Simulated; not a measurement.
# Ag2IBr (ordered alloy on rocksalt lattice): maximally localised Wannier functions

Where do the localised orbitals of Ag2IBr (ordered alloy on rocksalt lattice) sit, how far are they spread, and how do the settings change that? Plan: PBE, anion s p, 4×4×4; PBE, anion s p, 6×6×6; PBE, anion p, 4×4×4; PBE, metal d and anion p, 4×4×4; PBE, metal d, 4×4×4; r2SCAN, anion s p, 4×4×4; r2SCAN, metal d and anion p, 4×4×4; r2SCAN, metal d, 4×4×4; HSE06, anion s p, 4×4×4; HSE06, metal d and anion p, 4×4×4 (level, trial orbitals, Wannier mesh).

Method: plane waves, PAW.

2 further runs of the same task are left out: 2 that didn't finish.

## 1. The structure to begin with

It takes space group R-3m (No. 166, trigonal). Conventional cell: a = 4.234 Å, b = 4.234 Å, c = 20.461 Å, α = 90.00°, β = 90.00°, γ = 120.00°. Br (site symmetry -3m) has 6 Ag at 2.94 Å as nearest neighbours. I (site symmetry -3m) is surrounded by 6 Ag at 3.02 Å. Around Ag (site symmetry 3m) lie 3 Br at 2.94 Å and 3 I at 3.02 Å.

Structure file:

```cif
data_structure
_symmetry_space_group_name_H-M 'R-3m:H'
_symmetry_Int_Tables_number 166
_cell_length_a 4.2340
_cell_length_b 4.2340
_cell_length_c 20.4614
_cell_angle_alpha 90.000
_cell_angle_beta 90.000
_cell_angle_gamma 120.000
_cell_volume 317.66
loop_
_atom_site_label
_atom_site_type_symbol
_atom_site_symmetry_multiplicity
_atom_site_Wyckoff_symbol
_atom_site_fract_x
_atom_site_fract_y
_atom_site_fract_z
_atom_site_occupancy
Br1 Br 3 a 0.00000 0.00000 0.00000 1
I1 I 3 b 0.66667 0.33333 0.83333 1
Ag1 Ag 6 c 0.33333 0.66667 0.92026 1
```

Cell and atoms come from an earlier r2SCAN relaxation. No run includes spin-orbit coupling, which matters for I.

## 2. PBE, anion s p, 4×4×4

File input.yaml:

```yaml
crystal:
  lattice:
    - [2.1169763282, 1.2222368529, 6.8204748764]
    - [-2.1169763282, 1.2222368529, 6.8204748764]
    - [0.0, -2.4444737059, 6.8204748764]
  atoms:
    - { symbol: Br, position: [1.0, 0.0, 0.0] }
    - { symbol: I, position: [0.5, 0.5, 0.5] }
    - { symbol: Ag, position: [0.2535897724, 0.2535897724, 0.2535897724] }
    - { symbol: Ag, position: [0.7464102276, 0.7464102276, 0.7464102276] }
kpoints:
  mp_grid: { grid: [6, 6, 6] }
  band_path:
    path:
      - [[0.0, 0.0, 0.0], [0.5, 0.5, 0.5], [0.8119246349916, 0.1880753650084, 0.5]]
      - [[0.5, -0.1880753650084, 0.1880753650084], [0.5, 1.171249779636e-17, 1.171249779636e-17], [0.0, 0.0, 0.0], [0.3440376825042, -0.3440376825042, 8.25177769321e-18]]
      - [[0.6559623174958, -3.683304134638e-17, 0.3440376825042], [0.5, 3.384595157503e-17, 0.5], [0.0, 0.0, 0.0]]
    npoints: 10
hamiltonian:
  xc: pbe
scf:
  occupations: { method: fixed }
  n_extra_bands: 6
output:
  forces: false
  stress: false
  eigenvalues: true
  wannier:
    kmesh: [4, 4, 4]
    projections:
      - { species: Br, l: s, shell: 4 }
      - { species: Br, l: p, shell: 4 }
      - { species: I, l: s, shell: 5 }
      - { species: I, l: p, shell: 5 }
    minimise: true
    write_hr: true
    conv_tol: 1.0e-08
    max_iter: 3000
```

Run with:

```bash
dft run input.yaml --threads 4 --pin off --max-ram 3686MiB --backend cpu --events-out ev --progress --plain --runs-dir out
```

Log:

```text
Warning: RAYON_NUM_THREADS=4 ignored (pool sized by the plan → 4); use --threads N
basis.fft_grid_basis auto: the FFT boxes are laid along the combinations [[1, 0, -1], [0, 1, -1], [0, 0, 1]] of the cell's own vectors, 4.234, 4.234 and 7.245 Å long. The dense box has 30×30×50 points. Along the cell's own vectors, as sized, it would have 50×50×50, 2.78 times as many. Of the 12 symmetry operations that the crystal satisfies within crystal.symmetry.tolerance (time reversal apart; of a slab, those that keep its plane) the dense box along the cell's own vectors carries 12, and the one as laid loses 8 of those. basis.fft_grid_basis: typed keeps the cell's own vectors: state it where this run's energies or levels are differenced outside the engine with another run's, or held beside a run that keeps those vectors.
scf.n_extra_bands = 6 over 31 filled bands (N_el = 62.0): the run solves 37 bands
Engine: dft, aarch64-unknown-linux-gnu
Pseudopotentials: kind: paw
Pseudopotential: Br, paw, valence charge 7, recommended cutoff 420 eV (normal), Br.paw
Pseudopotential: I, paw, valence charge 17, recommended cutoff 420 eV (normal), I.paw
Pseudopotential: Ag, paw, valence charge 19, recommended cutoff 420 eV (normal), Ag.paw
Functional definition: PBE
  parameter kappa = 0.804
  parameter beta = 0.06672455060314922
  exchange = pbe_x(kappa = kappa, mu = beta*pi^2/3)
  correlation = pbe_c(beta = beta)
Crystal: 4 atoms, lattice volume = 105.886 Å³
Basis set: ecut = 420 eV, 2057 PW (Γ), FFT grids on a1−a3, a2−a3, a3
Bands: 37, of which v1, the nominal top of the filled ones, is band 31 counted from 1 (30 counted from 0)
Symmetry: 12 space group operations
Space group: R-3m (ITA 166), of the structure as read, at distance tolerance 4.7e-5 Å
k-points: 32 of 216
Non-local potential: Br, projectors of the file, l = 0: 2, l = 1: 2, l = 2: 2
Non-local potential: I, projectors of the file, l = 0: 2, l = 1: 2, l = 2: 2, l = 3: 2
Non-local potential: Ag, projectors of the file, l = 0: 3, l = 1: 2, l = 2: 2, l = 3: 1
PAW form: soft (Blöchl's): semilocal exchange-correlation on the pseudo side does not see the compensation charge
PAW one-centre angular grid: Br, 110 points (default); XC on 64 Gauss nodes
PAW one-centre angular grid: I, 590 points (default); XC on 64 Gauss nodes
PAW one-centre angular grid: Ag, 590 points (default); XC on 64 Gauss nodes
Initial density: superposition of atomic densities (neutral atoms: chi_scale 0, normalization atom), corrected by the library's trained network
Initial wavefunctions: pseudopotential atomic-orbital guess
Functional: x = pbe(κ = 0.804, μ = 0.2195149727645171), c = pbe(β = 0.06672455060314922)
SCF iter   1: F=—  HF=-25478.159545 eV  |F-HF|=—  |Δ(HF+E_count)|=         —  Δρ=5.87e-4  dr2=5.17e-4  ethr=1.77e-3  ⟨swp⟩=5.2  Hψ=3911  notcnv=0  defer=126
preconditioner: auto → Resta (q_TF=auto, 2.495 Å⁻¹)  ε∞=6.4  [insulator: Δε(μ)=0.669 eV  Ē_g=9.306 eV  n_scr=28 (ndim 8)  ℏωp=21.7 eV  f_vac=0.039  ε∞_Penn≈6.4]
SCF iter   2: F=—  HF=-25478.160460 eV  |F-HF|=—  |Δ(HF+E_count)|=   9.15e-4  Δρ=4.45e-4  dr2=2.69e-4  ethr=8.34e-7  ⟨swp⟩=3.3  Hψ=2942  notcnv=0  defer=128
SCF iter   3: F=—  HF=-25478.160492 eV  |F-HF|=—  |Δ(HF+E_count)|=   3.15e-5  Δρ=2.11e-4  dr2=4.51e-5  ethr=4.35e-7  ⟨swp⟩=2.0  Hψ=2067  notcnv=0  defer=128
SCF iter   4: F=—  HF=-25478.160499 eV  |F-HF|=—  |Δ(HF+E_count)|=   7.35e-6  Δρ=6.90e-5  dr2=4.15e-6  ethr=7.27e-8  ⟨swp⟩=2.2  Hψ=1657  notcnv=0  defer=126
SCF iter   5: F=—  HF=-25478.160501 eV  |F-HF|=—  |Δ(HF+E_count)|=   2.22e-6  Δρ=2.91e-5  dr2=8.42e-7  ethr=6.70e-9  ⟨swp⟩=2.2  Hψ=1720  notcnv=0  defer=126
SCF iter   6: F=-25478.160502 eV  HF=-25478.160502 eV  |F-HF|=2.47e-8  |Δ(HF+E_count)|=   8.10e-7  Δρ=5.60e-6  dr2=5.70e-8  ethr=1.61e-10  ⟨swp⟩=9.3  Hψ=5538  notcnv=0
SCF 1 converged in 6 iterations: F = -25478.160502 eV  dr2 = 5.70e-8
NSCF: frozen V_eff on 73 k-points
NSCF: frozen V_eff on 16 k-points
the Wannier pass solved 16 of the 64 points of its mesh, and has the states at the others by symmetry: states obtained by the crystal's operations at points that were solved too leave a residual of 1.06e-12 eV (read by the count's bands and the next), within 8.33e-6 eV
SCF converged after 6 iterations
Free energy (F): -25478.160502 eV
Harris-Foulkes:  -25478.160502 eV  (|F-HF|=2.47e-8)
Internal energy: -25478.160502 eV  (E = F + TS)
E sigma→0 (E₀):  -25478.160502 eV
Fermi energy:    8.628840 eV
--- Per-component energies (eV) ---
  E_band       = -1065.404747
  E_kinetic    = 1377.924143
  E_local      = -8200.270233  (includes V_loc(G=0)·N_el)
  E_nonlocal   = 146.097647
  E_hartree    = 3784.184193
  E_xc         = -758.610004
  E_vxc        = -696.999759  (∫ρ·V_xc dr)
  E_paw        = -14873.110407  (= ΣΔE_a)
  E_vpaw       = -1260.526833  (= ΣTr[D̂ρ^β])
  E_aug_tail   = 0.000643  (compensation charges beyond the density's cutoff)
  E_ewald      = -6954.376485
  E_smearing   = -0.000000  (= −TS)
  E_closure    = -0.000000  (closes the sum)
  Σ components = -25478.160502   (vs F -25478.160502, Δ=0.00e0)
--- Band table (eV; the first three rows and the last of 32) ---
  k-point 0: bands = ["-81.7575", "-81.7575", "-45.2856", "-45.2845", "-45.2820", "-45.2820", "-45.2818", "-45.2818", "-36.0954", "-36.0914", "-36.0914", "-36.0772", "-36.0772", "-6.2120", "-4.0203", "3.5316", "4.4630", "4.4630", "5.5759", "5.5759", "5.5981", "5.5981", "5.6140", "5.8508", "5.8508", "6.1881", "6.8905", "6.8905", "6.9836", "8.6288", "8.6288", "9.3069", "12.1848", "14.5059", "14.5059", "14.8056", "17.4804"]
  k-point 1: bands = ["-81.7575", "-81.7575", "-45.2855", "-45.2846", "-45.2821", "-45.2820", "-45.2819", "-45.2818", "-36.0953", "-36.0914", "-36.0914", "-36.0772", "-36.0770", "-6.1633", "-3.9426", "3.7796", "4.5166", "4.5510", "4.9909", "5.3912", "5.4370", "5.6233", "5.6557", "5.8313", "5.8471", "6.1683", "6.4343", "7.0110", "7.3522", "7.6060", "8.3689", "10.5688", "12.6915", "13.4747", "15.1193", "15.9013", "16.2196"]
  k-point 2: bands = ["-81.7575", "-81.7575", "-45.2853", "-45.2848", "-45.2824", "-45.2823", "-45.2821", "-45.2819", "-36.0952", "-36.0915", "-36.0914", "-36.0771", "-36.0767", "-6.0660", "-3.7674", "4.1453", "4.2542", "4.6312", "4.7281", "5.0247", "5.0913", "5.6508", "5.7892", "5.8168", "5.8603", "6.1688", "6.3129", "6.3803", "7.1318", "7.6783", "7.9242", "11.6688", "11.9729", "14.2337", "14.5487", "15.7385", "16.0582"]
  k-point 31: bands = ["-81.7575", "-81.7575", "-45.2852", "-45.2849", "-45.2819", "-45.2819", "-45.2818", "-45.2818", "-36.0954", "-36.0914", "-36.0914", "-36.0772", "-36.0772", "-6.1945", "-4.0672", "4.5923", "4.6674", "4.7518", "4.7518", "5.0245", "5.0245", "5.6941", "5.6941", "5.7404", "5.7404", "6.0448", "6.2049", "7.4972", "7.4972", "8.2402", "8.2402", "11.2950", "11.7366", "14.8368", "15.4760", "15.7382", "15.7382"]
Wannier search: line search 1 of at most 3000: gauge-dependent spread (as the search counts it) 4.1774418 Å², largest recent change 1.6e-1 Å² and fall left 5.3e-4 Å² against conv_tol 1.0e-8 Å², 0 stops escaped
```

It took 3.9 s on 4 threads of Arm Neoverse V2, shared host; peak memory 0.44 GiB.

wannier.win names the bands that the functions span: 14-15, combinations of 16-31 (counted from 1; 31 are filled). Combinations are drawn from entangled bands, so such a model needn't follow any one band.

The head of wannier.spreads.toml:

```toml
omega_i_ang2 = 23.26793335467204
omega_d_ang2 = 0.007150089839603484
omega_od_ang2 = 2.724632608459488
omega_total_ang2 = 25.99971605297113
least_projectability = 0.7822933056549567
b_vectors_match_mmn = true
n_iter = 40
converged = true
rejected_fitted_steps = 0
```

The functions (centres in Å, on-site energies from the top of the filled bands):

```
n       x       y       z  spread (Å²)  on-site (eV)  nearest atoms  distance (Å)
1   2.117   1.222   6.339        2.847        -6.088            Br1          0.48
2   2.507   1.447   6.984        3.119        -5.623            Br1          0.48
3   1.727   1.447   6.984        3.119        -5.623            Br1          0.48
4   2.117   0.772   6.984        3.119        -5.623            Br1          0.48
5  -0.453   0.262  10.413        3.406        -4.700             I2          0.55
6   0.000   0.000   9.693        3.578        -5.026             I2          0.54
7   0.453   0.262  10.413        3.406        -4.700             I2          0.55
8   0.000  -0.523  10.413        3.406        -4.700             I2          0.55
```

The largest hoppings ⟨m, 0|H|n, R⟩, one of each Hermitian pair (signs follow the phases of the functions):

```
m  n      R  distance (Å)  t (eV)
1  3  0 0 0          0.79   3.119
1  2  0 0 0          0.79  -3.119
1  4  0 0 0          0.79   3.119
2  3  0 0 0          0.78   2.831
3  4  0 0 0          0.78  -2.831
2  4  0 0 0          0.78   2.831
6  7  0 0 0          0.89   2.582
6  8  0 0 0          0.89  -2.582
```

Interpolated bands at the corners of the path, eV from the top of the filled bands:

```
point      e1      e2     e3     e4     e5     e6     e7     e8
    Γ  -14.84  -12.65  -5.01  -1.75  -1.75  -1.65  -0.13  -0.13
    T  -14.82  -12.70  -3.84  -3.67  -1.28  -1.28  -0.41  -0.41
  H_2  -14.63  -12.25  -4.46  -4.37  -3.20  -2.70  -1.59  -1.17
  H_0  -14.63  -12.25  -4.46  -4.37  -3.20  -2.70  -1.59  -1.17
    L  -14.65  -12.30  -4.48  -4.42  -2.59  -1.84  -1.78  -0.99
    Γ  -14.84  -12.65  -5.01  -1.75  -1.75  -1.65  -0.13  -0.13
  S_0  -14.63  -12.25  -4.51  -4.17  -3.53  -2.61  -1.68  -1.20
  S_2  -14.63  -12.25  -4.51  -4.17  -3.53  -2.61  -1.68  -1.20
    F  -14.65  -12.29  -5.05  -4.12  -2.67  -2.57  -0.38  -0.22
    Γ  -14.84  -12.65  -5.01  -1.75  -1.75  -1.65  -0.13  -0.13
```

Along the path each interpolated band stays within 0.01, 0.01, 0.20, 0.23, 0.50, 0.39, 0.45, 0.35 eV of the nearest computed level, from the lowest band up.

## 3. PBE, anion s p, 6×6×6

input.yaml, as its differences from that of step 2:

```diff
@@ -28,3 +28,3 @@
   wannier:
-    kmesh: [4, 4, 4]
+    kmesh: [6, 6, 6]
     projections:
@@ -38 +38,5 @@
     max_iter: 3000
+  write_density: true
+  write_potential: true
+  elf: true
+  volumetric_format: npy
```

Run with:

```bash
dft run input.yaml --threads 4 --pin off --max-ram 3686MiB --backend cpu --events-out ev --progress --plain --runs-dir out
```

Log (excerpt; [...] marks lines left out):

```text
Warning: RAYON_NUM_THREADS=4 ignored (pool sized by the plan → 4); use --threads N
[...]
scf.n_extra_bands = 6 over 31 filled bands (N_el = 62.0): the run solves 37 bands
[...]
[... 4 set-up lines as earlier in the session ...]
[...]
SCF converged after 6 iterations
Free energy (F): -25478.160502 eV
[...]
E sigma→0 (E₀):  -25478.160502 eV
Fermi energy:    8.628844 eV
[...]
--- Band table (eV; the first three rows and the last of 32) ---
[...]
Wannier search: line search 1 of at most 3000: gauge-dependent spread (as the search counts it) 4.5921560 Å², largest recent change 1.8e-1 Å² and fall left 3.6e-4 Å² against conv_tol 1.0e-8 Å², 0 stops escaped
```

It took 5.9 s on 4 threads of Arm Neoverse V2, shared host; peak memory 0.61 GiB.

wannier.win names the bands that the functions span: 14-15, combinations of 16-31 (counted from 1; 31 are filled). Combinations are drawn from entangled bands, so such a model needn't follow any one band.

The head of wannier.spreads.toml:

```toml
omega_i_ang2 = 29.978771758175014
omega_d_ang2 = 0.00393892054756268
omega_od_ang2 = 3.0341166384318496
omega_total_ang2 = 33.01682731715443
least_projectability = 0.7665164543301889
b_vectors_match_mmn = true
n_iter = 35
converged = true
rejected_fitted_steps = 0
```

The functions (centres in Å, on-site energies from the top of the filled bands):

```
n       x       y       z  spread (Å²)  on-site (eV)  nearest atoms  distance (Å)
1   1.744   1.438   6.980        4.007        -5.621            Br1          0.46
2   2.117   1.222   6.346        3.597        -6.095            Br1          0.47
3   2.490   1.438   6.980        4.007        -5.621            Br1          0.46
4   2.117   0.791   6.980        4.007        -5.621            Br1          0.46
5   0.432   0.250  10.407        4.303        -4.722             I2          0.53
6   0.000   0.000   9.707        4.489        -4.987             I2          0.52
7  -0.432   0.250  10.407        4.303        -4.722             I2          0.53
8   0.000  -0.499  10.407        4.303        -4.722             I2          0.53
```

Along the path each interpolated band stays within 0.00, 0.00, 0.23, 0.24, 0.51, 0.47, 0.49, 0.37 eV of the nearest computed level, from the lowest band up.

(Continued in part 2 of 4.)
